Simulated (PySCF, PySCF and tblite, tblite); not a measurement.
# C₅H₉NO₂: a path driven as rotation about a bond, and NMR exchange, part 2 of 2

PySCF and tblite. Atoms count from 0. The steps go on from the part before.

## (9) Shieldings, end: PBE0/pcSseg-1

Job settings and geometry (Å):

```
{"job": {"kind": "nmr", "xc": "PBE0", "basis": "pcSseg-1", "pop": false}, "charge": 0, "multiplicity": 1}
C      2.839860     0.504205     0.906654
C      1.621050    -0.015087     0.916844
C      0.754054     0.123467    -0.281529
O      1.087974     0.754963    -1.265570
N     -0.460444    -0.485689    -0.200843
C     -0.998174    -1.248499     0.899940
O     -1.302420    -0.427038    -1.316908
C     -1.902683     0.843280    -1.501665
H      3.194401     1.023804     0.031266
H      3.508426     0.430688     1.747193
H      1.239288    -0.539801     1.777194
H     -1.127961    -0.629471     1.791633
H     -0.364716    -2.105503     1.135392
H     -1.971608    -1.621013     0.585885
H     -2.498608     1.132230    -0.629435
H     -2.549342     0.718865    -2.366996
H     -1.148498     1.604816    -1.709557
```

Standard output:

```text
coarse grid: 14248 points
cycle   1  E = -400.2975501486  dE =  1.255e+00  |g| = 9.937e-01  |ddm| = 3.645e+00
cycle   2  E = -399.4692891086  dE =  8.283e-01  |g| = 2.271e+00  |ddm| = 3.081e+00
cycle   3  E = -400.4846283118  dE = -1.015e+00  |g| = 1.972e-01  |ddm| = 2.463e+00
cycle   4  E = -400.4909555126  dE = -6.327e-03  |g| = 1.187e-01  |ddm| = 2.569e-01
cycle   5  E = -400.4935220756  dE = -2.567e-03  |g| = 3.125e-02  |ddm| = 9.802e-02
cycle   6  E = -400.4936969931  dE = -1.749e-04  |g| = 7.595e-03  |ddm| = 2.523e-02
cycle   7  E = -400.4937078146  dE = -1.082e-05  |g| = 1.964e-03  |ddm| = 6.509e-03
cycle   8  E = -400.4937085570  dE = -7.424e-07  |g| = 7.045e-04  |ddm| = 2.378e-03
final grid: 137800 points
cycle   9  E = -400.5612119552  dE = -2.346e-05  |g| = 1.419e-02  |ddm| = 3.272e-02
cycle  10  E = -400.5611249812  dE =  8.697e-05  |g| = 2.595e-02  |ddm| = 2.758e-02
cycle  11  E = -400.5612485907  dE = -1.236e-04  |g| = 3.607e-03  |ddm| = 2.041e-02
cycle  12  E = -400.5612511872  dE = -2.597e-06  |g| = 5.346e-04  |ddm| = 2.816e-03
cycle  13  E = -400.5612512424  dE = -5.512e-08  |g| = 1.491e-04  |ddm| = 5.401e-04
cycle  14  E = -400.5612512473  dE = -4.894e-09  |g| = 4.000e-05  |ddm| = 1.593e-04
cycle  15  E = -400.5612512476  dE = -3.234e-10  |g| = 1.545e-05  |ddm| = 4.227e-05
converged SCF energy = -400.5612512476

GIAO shielding tensors (ppm)
atom      isotropic    diamagn.    paramagn.     s11        s22        s33       span
  0 C       48.277     251.374    -203.097    -73.755     40.954    177.633    251.388
  1 C       55.034     260.465    -205.431    -62.485     73.328    154.260    216.745
  2 C       23.544     245.826    -222.282    -65.879     52.588     83.923    149.802
  3 O      -43.729     401.967    -445.697   -346.095   -162.879    377.786    723.882
  4 N       66.633     330.156    -263.522    -51.882     77.604    174.178    226.059
  5 C      148.205     246.314     -98.109    120.479    138.846    185.291     64.811
  6 O      169.893     392.107    -222.214     15.788    134.620    359.271    343.483
  7 C      125.883     246.436    -120.553     90.239    104.917    182.494     92.256
  8 H       24.665      30.510      -5.845     21.499     23.585     28.909      7.410
  9 H       25.617      27.797      -2.180     22.768     25.407     28.675      5.907
 10 H       25.492      33.736      -8.244     22.346     23.162     30.967      8.621
 11 H       28.053      30.731      -2.678     24.570     25.758     33.832      9.262
 12 H       28.087      29.931      -1.844     24.328     26.171     33.762      9.434
 13 H       28.329      29.734      -1.405     24.153     27.869     32.966      8.812
 14 H       28.238      30.599      -2.361     24.511     26.781     33.422      8.911
 15 H       28.103      28.757      -0.654     24.675     25.150     34.485      9.811
 16 H       26.815      30.532      -3.717     21.857     27.120     31.467      9.611
```

Wall time 25 s (1 thread of Intel Xeon at 2.60GHz, shared host); peak memory 0.82 GiB.

In short: HOMO -6.97 eV, LUMO -1.12 eV; dipole 3.87 D.

## (10) Single-point energy: PBE0/pcSseg-1

Job settings and geometry (Å):

```
{"job": {"kind": "sp", "xc": "PBE0", "basis": "pcSseg-1", "pop": false}, "charge": 0, "multiplicity": 1}
C      2.925006     0.678774     0.475811
C      1.629477     0.554841     0.734222
C      0.807255    -0.453039     0.035176
O      1.256342    -1.379437    -0.584256
N     -0.631493    -0.336755     0.172163
C     -1.189244     0.970532    -0.087476
O     -0.920232    -0.743850     1.519974
C     -1.466109    -2.042882     1.533825
H      3.391986     0.055569    -0.269965
H      3.549421     1.394726     0.983178
H      1.131329     1.160080     1.477023
H     -2.273559     0.886137    -0.028133
H     -0.906903     1.248944    -1.101159
H     -0.857171     1.746151     0.611308
H     -2.410303    -2.079598     0.983870
H     -1.635204    -2.268588     2.585162
H     -0.767898    -2.766459     1.104389
```

Standard output:

```text
coarse grid: 14248 points
cycle   1  E = -400.3160503103  dE =  1.113e+00  |g| = 8.987e-01  |ddm| = 3.608e+00
cycle   2  E = -399.8541248750  dE =  4.619e-01  |g| = 1.806e+00  |ddm| = 2.190e+00
cycle   3  E = -400.4655230625  dE = -6.114e-01  |g| = 1.922e-01  |ddm| = 1.683e+00
cycle   4  E = -400.4719010027  dE = -6.378e-03  |g| = 1.028e-01  |ddm| = 2.227e-01
cycle   5  E = -400.4736832995  dE = -1.782e-03  |g| = 3.210e-02  |ddm| = 8.307e-02
cycle   6  E = -400.4738784409  dE = -1.951e-04  |g| = 6.997e-03  |ddm| = 2.387e-02
cycle   7  E = -400.4738871019  dE = -8.661e-06  |g| = 2.002e-03  |ddm| = 5.453e-03
final grid: 137800 points
cycle   8  E = -400.5420820641  dE = -1.631e-05  |g| = 1.580e-02  |ddm| = 3.179e-02
cycle   9  E = -400.5419691284  dE =  1.129e-04  |g| = 2.936e-02  |ddm| = 3.069e-02
cycle  10  E = -400.5421286880  dE = -1.596e-04  |g| = 3.177e-03  |ddm| = 2.154e-02
cycle  11  E = -400.5421306443  dE = -1.956e-06  |g| = 5.383e-04  |ddm| = 2.160e-03
cycle  12  E = -400.5421306931  dE = -4.874e-08  |g| = 1.874e-04  |ddm| = 4.834e-04
cycle  13  E = -400.5421306999  dE = -6.845e-09  |g| = 4.007e-05  |ddm| = 1.704e-04
cycle  14  E = -400.5421307003  dE = -3.412e-10  |g| = 1.118e-05  |ddm| = 5.046e-05
converged SCF energy = -400.5421307003
```

Wall time 13 s (1 thread of Intel Xeon at 2.60GHz, shared host); peak memory 0.63 GiB.

This run: HOMO -6.87 eV, LUMO -1.84 eV; dipole 2.31 D.

## (11) The path in numbers

Job settings and geometry (Å):

```
{"job": {"smiles": "C=CC(=O)N(C)OC", "charge": 0, "mult": 1, "motion": "rotation", "what": "amide", "atoms": [2, 4], "drives": [{"terms": [["t", [1, 2, 4, 5], 0.25], ["t", [1, 2, 4, 6], 0.25], ["t", [3, 2, 4, 5], 0.25], ["t", [3, 2, 4, 6], 0.25]], "by": 180, "n": 12}], "flip": [2, 4], "study": "path", "level": {"kind": "nmr", "xc": "PBE0", "basis": "pcSseg-1"}, "fields": [100, 200, 600], "first": 0, "seed": 185, "kind": "path"}, "charge": 0, "multiplicity": 1}
C      2.753657     0.906018     0.555564
C      1.627197     0.597934    -0.069187
C      0.839672    -0.586988     0.341833
O      1.242061    -1.430464     1.121851
N     -0.396257    -0.698257    -0.220118
C     -1.261980    -1.821866     0.033890
O     -0.897103     0.273585    -1.084233
C     -1.656128     1.270352    -0.418675
H      3.097474     0.298565     1.377059
H      3.357054     1.752430     0.275457
H      1.250982     1.173663    -0.901156
H     -2.141606    -1.520648     0.608054
H     -0.686631    -2.544311     0.608169
H     -1.579562    -2.261927    -0.912263
H     -2.555105     0.849977     0.040372
H     -1.941226     1.974201    -1.197189
H     -1.059499     1.779766     0.343896
```

Standard output:

```text
stationary points (kcal/mol above the start)
  n  kind          group   xTB      DFT    lowest mode
  0  minimum      C1       0.00     0.00      51.5
  1  saddle       C1      16.77    16.91     -97.0
  2  saddle       C1      17.29    16.94     -90.5
  3  minimum      C1       3.65     4.91      12.1

GFN2-xTB energies: T/K, barrier G, reaction G (kcal/mol), k forward, k back (1/s)
 150.00    16.40     3.51   4.76e-12   6.08e-07
 200.00    16.49     3.46   5.15e-06     0.0309
 250.00    16.59     3.41     0.0223       21.5
 298.15    16.70     3.37       5.07   1.51e+03
 350.00    16.84     3.33        334   4.03e+04
 400.00    16.97     3.30   6.83e+03   4.32e+05
 500.00    17.27     3.23   4.74e+05   1.22e+07

PBE0/pcSseg-1 + D3(BJ) energies: T/K, barrier G, reaction G (kcal/mol), k forward, k back (1/s)
 150.00    16.54     4.76   4.92e-12   4.27e-05
 200.00    16.63     4.71   5.57e-06      0.791
 250.00    16.73     4.67     0.0244        296
 298.15    16.84     4.63       5.56   1.38e+04
 350.00    16.97     4.59        365   2.68e+05
 400.00    17.11     4.55   7.43e+03   2.29e+06
 500.00    17.41     4.49   5.11e+05   4.68e+07
```

Barriers by level (kcal/mol; entropies in cal/(mol K)). Zero-point and thermal terms come from xTB in every row. ΔG‡ leaves symmetry out; the rate counts one path and all 2 saddles; effective ΔG‡, where given, is the barrier that would give that rate by Eyring's equation alone:

```
                 level    ΔE‡  with zero-point    ΔH‡   ΔS‡  ΔG‡ (298 K)  ΔE of reaction  k at 298 K (1/s)  effective ΔG‡
              GFN2-xTB  16.77            16.26  15.84  -2.9        16.70            3.65               5.1          16.49
PBE0/pcSseg-1 + D3(BJ)  16.91            16.40  15.98  -2.9        16.84            4.91               5.6          16.44
```

Sites that the driver pairs across this motion, and where their lines would merge (no couplings; faster rotations, inversion at nitrogen or exchange between molecules can average them sooner):

```
nucleus                            sites: shielding (ppm)  proton frequency (MHz)  spread (Hz)  coalescence (K)  lines at 298 K
    17O                        O6: 205.5; O6 (end): 169.9                     600         2894        not given               –
    13C                        C5: 157.8; C5 (end): 148.2                     600         1455        not given               –
    15N                          N4: 54.0; N4 (end): 66.6                     600          767        not given               –
    17O                        O3: -34.9; O3 (end): -43.7                     600          720        not given               –
     1H                      H10: 24.76; H10 (end): 25.49                     600          436        not given               –
    13C                          C2: 20.9; C2 (end): 23.5                     600          393        not given               –
     1H  H14, H15, H16: 28.03; H14, H15, H16 (end): 27.72                     600          187        not given               –
     1H                        H8: 24.83; H8 (end): 24.66                     600           98        not given               –
```

A dash: the driver gave no coalescence for this row (it judged the minor form too scarce).

Rows that set an atom against itself at the end compare its shielding in the two forms.

Lines of quadrupolar nuclei are broad, so their coalescence could hardly be seen.

## (12) Outcome

The summary covers parts 1 to 2.

| quantity | value |
| --- | --- |
| barrier (PBE0/pcSseg-1 + D3(BJ)) | ΔE‡ 16.9, ΔG‡(298 K) 16.8 kcal/mol |
| barrier (GFN2-xTB) | ΔE‡ 16.8 kcal/mol |
| rate at 298 K | 5.6 s⁻¹ |
| end of the path | 4.9 kcal/mol from the start |

In words: DFT puts the top 16.9 kcal/mol above the start (xTB: 16.8); the rate from the DFT barrier is 5.6 s⁻¹ at 298 K. An error of 1.4 kcal/mol changes that rate tenfold.
